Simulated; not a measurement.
# Al3SiPd4: the cost of one run

Computed with an electronic-structure code (DFT PBE, scalar-relativistic, plane waves, PAW, unless a step's input says otherwise).

### 1 The structure to begin with

The structure is cubic, space group P-43m (No. 215). The conventional cell has a = 4.962 Å, b = 4.962 Å, c = 4.962 Å, α = 90.00°, β = 90.00°, γ = 90.00°. Al (site symmetry -42m) is surrounded by 4 Pd at 2.11 Å and 2 Si at 2.48 Å. Si (site symmetry -43m) has 4 Pd at 2.02 Å and 6 Al at 2.48 Å in its first shell of neighbours. Pd (site symmetry 3m) is surrounded by 1 Si at 2.02 Å and 3 Al at 2.11 Å.

As a file:

```
CELL_PARAMETERS angstrom
4.96204 0.00000 0.00000
0.00000 4.96204 0.00000
0.00000 0.00000 4.96204
ATOMIC_POSITIONS crystal
Al 0.50000 0.00000 0.00000
Al 0.00000 0.50000 0.00000
Al 0.00000 0.00000 0.50000
Si 0.00000 0.00000 0.00000
Pd 0.23500 0.23500 0.23500
Pd 0.23500 0.76500 0.76500
Pd 0.76500 0.76500 0.23500
Pd 0.76500 0.23500 0.76500
```

(A quick probe on a coarse mesh, which set the mesh and smearing, is not shown.)

### 3 Coarse relaxation

input.yaml reads:

```yaml
crystal:
  lattice:
    - [4.9620394219, 0.0, 0.0]
    - [0.0, 4.9620394219, 0.0]
    - [0.0, 0.0, 4.9620394219]
  atoms:
    - { symbol: Al, position: [0.5, 0.0, 0.0] }
    - { symbol: Al, position: [0.0, 0.5, 0.0] }
    - { symbol: Al, position: [0.0, 0.0, 0.5] }
    - { symbol: Si, position: [0.0, 0.0, 0.0] }
    - { symbol: Pd, position: [0.235, 0.235, 0.235] }
    - { symbol: Pd, position: [0.235, 0.765, 0.765] }
    - { symbol: Pd, position: [0.765, 0.765, 0.235] }
    - { symbol: Pd, position: [0.765, 0.235, 0.765] }
basis:
  ecutwfc: 420
kpoints:
  mp_grid: { grid: [4, 4, 4] }
hamiltonian:
  xc: pbe
scf:
  occupations: { method: gaussian, width: 0.1 }
  lower_state_search: "off"
output:
  forces: true
  stress: true
  eigenvalues: true
relax:
  adjacent_minimum: "off"
  f_tol: 0.04
  max_steps: 70
  cell: { stress_tol: 0.4 }
```

The run is started by

```console
dft run input.yaml --threads 1 --pin off --max-ram 2560MiB --backend cpu --events-out ev --progress --plain --runs-dir out
```

Q: Estimate wall time and peak memory on 1 thread of Arm Neoverse V1, shared host.

About 62 s, with a peak of 0.36 GiB.
